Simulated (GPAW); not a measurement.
# IrRu (P4/mmm) in GPAW: single point with PBE

Aim: the single point of IrRu with PBE.

Everything below comes from runs of GPAW 26.7.0. Logs are shortened: lines on timing, memory, paths and dates and some standing lists are left out, and cuts for length are marked. The log counts tension as positive stress, the text compression.

## 1. The structure

The structure is tetragonal, space group P4/mmm (No. 123). The conventional cell has a = 2.758 Å, b = 2.758 Å, c = 3.900 Å, α = 90.00°, β = 90.00°, γ = 90.00°. Ru (site symmetry 4/mmm) has 8 Ir at 2.76 Å and 4 Ru at 2.76 Å as nearest neighbours. Around Ir (site symmetry 4/mmm) lie 8 Ru at 2.76 Å and 4 Ir at 2.76 Å.

The cell was built by a generator and needn't be a form met in nature.

## 2. Single point, PBE

Input file run.py:

```python
from ase.dft.bandgap import bandgap
from ase.io import read, write
from ase.units import GPa
from gpaw import GPAW, PW

atoms = read('POSCAR')

calc = GPAW(mode=PW(400),
            xc='PBE',
            kpts={'size': (8, 8, 6), 'gamma': True},
            occupations={'name': 'fermi-dirac', 'width': 0.05},
            nbands=29,
            maxiter=120,
            txt='gpaw.txt')
atoms.calc = calc
energy = atoms.get_potential_energy()
forces = atoms.get_forces()
stress = atoms.get_stress()
calc.write('gs.gpw')
write('result.traj', atoms)
print(f'Energy: {energy:.6f} eV')
print('Forces (eV/A):')
print(forces.round(4))
print('Stress (GPa):', (stress / GPa).round(3))
print('Fermi level:', round(calc.get_fermi_level(), 4), 'eV')
print(f'Gap: {bandgap(calc)[0]:.4f} eV, direct: {bandgap(calc, direct=True)[0]:.4f} eV')
```

Input file POSCAR:

```
IrRu
1.0
    2.7576862800      0.0000000000      0.0000000000
    0.0000000000      2.7576862800      0.0000000000
    0.0000000000      0.0000000000      3.8997364100
Ru Ir
1 1
Direct
    0.0000000000      0.0000000000      0.0000000000
    0.5000000000      0.5000000000      0.5000000000
```

Potentials or basis: GPAW PAW data sets (gpaw-data 1.2.1), pw.

Command:

```sh
$ OMP_NUM_THREADS=1 python run.py
```

gpaw.txt:

```text
__  _  _
 | _ |_)|_||  |
 |__||  | ||/\| - 26.7.0

Input parameters:
  mode=PW(ecut=400.0),
  kpts=MonkhorstPack(size=(8, 8, 6), gamma=True),
  maxiter=120,
  nbands=29,
  occupations=Occupations(name='fermi-dirac', width=0.05),
  xc=XC(name='PBE')

Diagonalizing LCAO Hamiltonian
Converting LCAO to pw mode
   .------.
  /|      |
 * |      |
 | | Ir   |
 | |      |
 | .------.
 |/      /
 Ru-----*

Atoms  # Å, Bohr magnetons
|   | symbol |        x |        y |        z |    initial magnetic moments |
|---|--------|----------|----------|----------|-----------------------------|
| 0 |     Ru | 0.000000 | 0.000000 | 0.000000 | ( 0.0000,  0.0000,  0.0000) |
| 1 |     Ir | 1.378843 | 1.378843 | 1.949868 | ( 0.0000,  0.0000,  0.0000) |

Unit cell  # Å
| periodic |        x |        y |        z |  lengths |    angles |
|----------|----------|----------|----------|----------|-----------|
|      yes | 2.757686 | 0.000000 | 0.000000 | 2.757686 | 90.000000 |
|      yes | 0.000000 | 2.757686 | 0.000000 | 2.757686 | 90.000000 |
|      yes | 0.000000 | 0.000000 | 3.899736 | 3.899736 | 90.000000 |

Number of symmetries: 16
Symmetry operations  # r_c * U_cc + t_c -> r_c
|    | kind |            matrix            |
|----|------|------------------------------|
|  0 |  E   |  1, 0, 0,  0, 1, 0,  0, 0, 1 |
|  1 |  σ   |  1, 0, 0,  0, 1, 0,  0, 0,-1 |
|  2 |  σ   |  1, 0, 0,  0,-1, 0,  0, 0, 1 |
|  3 |  C2  |  1, 0, 0,  0,-1, 0,  0, 0,-1 |
|  4 |  σ   |  0, 1, 0,  1, 0, 0,  0, 0, 1 |
|  5 |  C2  |  0, 1, 0,  1, 0, 0,  0, 0,-1 |
|  6 |  C4  |  0, 1, 0, -1, 0, 0,  0, 0, 1 |
|  7 |  S4  |  0, 1, 0, -1, 0, 0,  0, 0,-1 |
|  8 |  C4  |  0,-1, 0,  1, 0, 0,  0, 0, 1 |
|  9 |  S4  |  0,-1, 0,  1, 0, 0,  0, 0,-1 |
| 10 |  σ   |  0,-1, 0, -1, 0, 0,  0, 0, 1 |
| 11 |  C2  |  0,-1, 0, -1, 0, 0,  0, 0,-1 |
| 12 |  σ   | -1, 0, 0,  0, 1, 0,  0, 0, 1 |
| 13 |  C2  | -1, 0, 0,  0, 1, 0,  0, 0,-1 |
| 14 |  C2  | -1, 0, 0,  0,-1, 0,  0, 0, 1 |
| 15 |  i   | -1, 0, 0,  0,-1, 0,  0, 0,-1 |

BZ-sampling:
  Number of BZ points: 384
  Number of IBZ points: 60

  Monkhorst-Pack size: [8, 8, 6]
  Monkhorst-Pack shift: [0.0625, 0.0625, 0.08333333333333333]

K-points  # in reciprocal-cell coordinates
|     |                                coordinates |     weight |
|-----|--------------------------------------------|------------|
|   0 | (  0.00000000,   0.00000000,   0.00000000) | 0.00260417 |
|   1 | (  0.00000000,   0.00000000,   0.16666667) | 0.00520833 |
|   2 | (  0.00000000,   0.00000000,   0.33333333) | 0.00520833 |
|   3 | (  0.00000000,   0.00000000,   0.50000000) | 0.00260417 |
|   4 | (  0.12500000,   0.00000000,   0.00000000) | 0.01041667 |
|   5 | (  0.12500000,   0.00000000,   0.16666667) | 0.02083333 |
|   6 | (  0.12500000,   0.00000000,   0.33333333) | 0.02083333 |
|   7 | (  0.12500000,   0.00000000,   0.50000000) | 0.01041667 |
|   8 | (  0.12500000,   0.12500000,   0.00000000) | 0.01041667 |
|   9 | (  0.12500000,   0.12500000,   0.16666667) | 0.02083333 |
| ... |                                            |            |
|  59 | (  0.50000000,   0.50000000,   0.50000000) | 0.00260417 |

Plane wave coefficients: 580
Cutoff: 400.0 eV

Spin-components: 1 (collinear spins)
Bands:           29
Projectors:      12
Spin-degeneracy: 2
Datatype:        complex128

Parallelization:
  kpt:    1
  domain: 1
  band:   1

Density:
  Valence electrons: 31.0
  Components: 1
  Grid points: [14 14 18]
  Charge: 0.0  # |e|

Potential:
  Grid points: [14 14 18]

species:
  Ru:
    name:    Ruthenium
    Z:       44.0
    valence: 16
    core:    28
    charge:  0.0  # [|e|]
    compensation charges:
      type: gauss
      rc: 0.39  # [Å]
      lmax: 2
    cutoffs:
      filter: 2.16  # [Å]
      core: 1.30  # [Å]
    projectors
    | kind |    occ | energy [eV] | rcut [Å] |
    |------|--------|-------------|----------|
    |   4s |  2.000 |     -76.316 |    1.281 |
    |   5s |  1.000 |      -4.236 |    1.281 |
    |   4p |  6.000 |     -46.423 |    1.286 |
    |   5p |  0.000 |      -0.913 |    1.286 |
    |   4d |  7.000 |      -5.203 |    1.254 |
    |    d |        |      22.008 |    1.254 |

    Using partial waves for Ru as LCAO basis

  Ir:
    name:    Iridium
    Z:       77.0
    valence: 15
    core:    62
    charge:  0.0  # [|e|]
    compensation charges:
      type: gauss
      rc: 0.40  # [Å]
      lmax: 2
    cutoffs:
      filter: 2.40  # [Å]
      core: 2.36  # [Å]
    projectors
    | kind |    occ | energy [eV] | rcut [Å] |
    |------|--------|-------------|----------|
    |   6s |  2.000 |      -6.307 |    1.296 |
    |   5p |  6.000 |     -54.741 |    1.328 |
    |   6p |  0.000 |      -1.224 |    1.328 |
    |   5d |  7.000 |      -7.169 |    1.286 |
    |    s |        |      20.905 |    1.296 |
    |    d |        |      20.043 |    1.286 |

    Using partial waves for Ir as LCAO basis

Reference energy: -607729.974318  # eV

eigensolver:
  PPCG
  Converge bands: occupied
  niter=2

density mixing:
  MSR1-Mixer
  Pratt-step length: 0.05
  Maximum mixing coefficient: 0.75
  Old densities: 10
  SVD Regularization: 0.005
  Good broyden scale: 1.0
  Trust region scale: 1.0
  Backstep threshold: 4.0
  History deletion threshold: 6.0
  Fourier metric: weight=20.0, sigma=0.015

occupation numbers:
  Fermi-Dirac:
    width: 0.0500  # eV

poisson solver:
  ecut: 3200.0  # eV

xc functional:
  name: PBE with 2 nearest neighbor stencil

convergence criteria:
- Maximum [total energy] change in last 3 cyles: 0.0005 eV / valence electron
- Maximum integral of absolute [dens]ity change: 0.0001 electrons / valence electron
- Maximum integral of absolute [eigenst]ate change: 4e-08 eV^2 / valence electron
maximum number of iterations: 120

SCF iterations
|iter     | |      energy | eigst |  dens |
|---------|-|-------------|-------|-------|
|iter:   1| |  -20.243243 | -0.07 |       |
|iter:   2| |  -19.548956 | -2.58 | -1.09 |
|iter:   3| |  -18.854297 | -2.46 | -1.22 |
|iter:   4| |  -18.730022 | -2.67 | -1.52 |
|iter:   5| |  -18.723114 | -3.76 | -1.93 |
|iter:   6| |  -18.729328c| -3.33 | -2.28 |
|iter:   7| |  -18.728416c| -5.02 | -2.65 |
|iter:   8| |  -18.728423c| -6.29 | -3.63 |
|iter:   9| |  -18.728423c| -7.28 | -3.95 |
|iter:  10| |  -18.728423c| -8.31c| -4.57c|

Converged in 10 steps
Energy contributions relative to reference atoms: (reference = -607729.974318)

Energy contributions:
  Kinetic:         -10.154215
  Coulomb:           4.674274
  Zero:             -0.390127
  External:          0.000000
  Xc:              -12.848998
  Entropy:          -0.018715
  Spinorbit:         0.000000
  ----------------------------
  Free energy:     -18.737781
  Extrapolated:    -18.728423

dipole moment: (-9.637157, -9.637157, -13.628225)  # |e|*Ang

Fermi level: 12.853
Eigenvalues  # (at kpt = [0.000, 0.000, 0.000])
| band index |      eig [eV] | occ [0-2] |
|------------|---------------|-----------|
|          0 |       -60.134 |     2.000 |
|        ... |               |           |
|          7 |         3.738 |     2.000 |
|          8 |         6.425 |     2.000 |
|          9 |         6.759 |     2.000 |
|         10 |         9.913 |     2.000 |
|         11 |         9.913 |     2.000 |
|         12 |         9.988 |     2.000 |
|         13 |        12.184 |     2.000 |
|         14 |        12.257 |     2.000 |
|         15 |        13.966 |     0.000 |
|         16 |        14.503 |     0.000 |
|         17 |        14.503 |     0.000 |
|         18 |        15.423 |     0.000 |
|         19 |        24.270 |     0.000 |
|         20 |        25.032 |     0.000 |
|         21 |        25.032 |     0.000 |
|         22 |        27.578 |     0.000 |
|        ... |               |           |
|         28 |        37.860 |     0.000 |

No gap
No difference between direct/indirect transitions

Forces  # eV/Ang
|        x |        y |       z |
|----------|----------|---------|
|  0.00000 |  0.00000 | 0.00000 |  # Ru   0
| -0.00000 | -0.00000 | 0.00000 |  # Ir   1

Stress tensor  # eV/Ang^3
|        x |        y |        z |
|----------|----------|----------|
| 0.114542 | 0.000000 | 0.000000 |
| 0.000000 | 0.114542 | 0.000000 |
| 0.000000 | 0.000000 | 0.099483 |

# Writing to gs.gpw (mode='')
```

Wall time 18 s (1 thread of Arm Neoverse V2, shared host); peak memory 0.15 GiB.

These settings aren't checked as converged: the numbers below hold their error.

What came out:

* Free energy: -18.7378 eV
* Pressure: -17.5 GPa
* Band gap on the k mesh: none (metal or under the smearing width)

Caveat: the cutoff is short for stress and forces, so pressures can be off by a GPa or more.
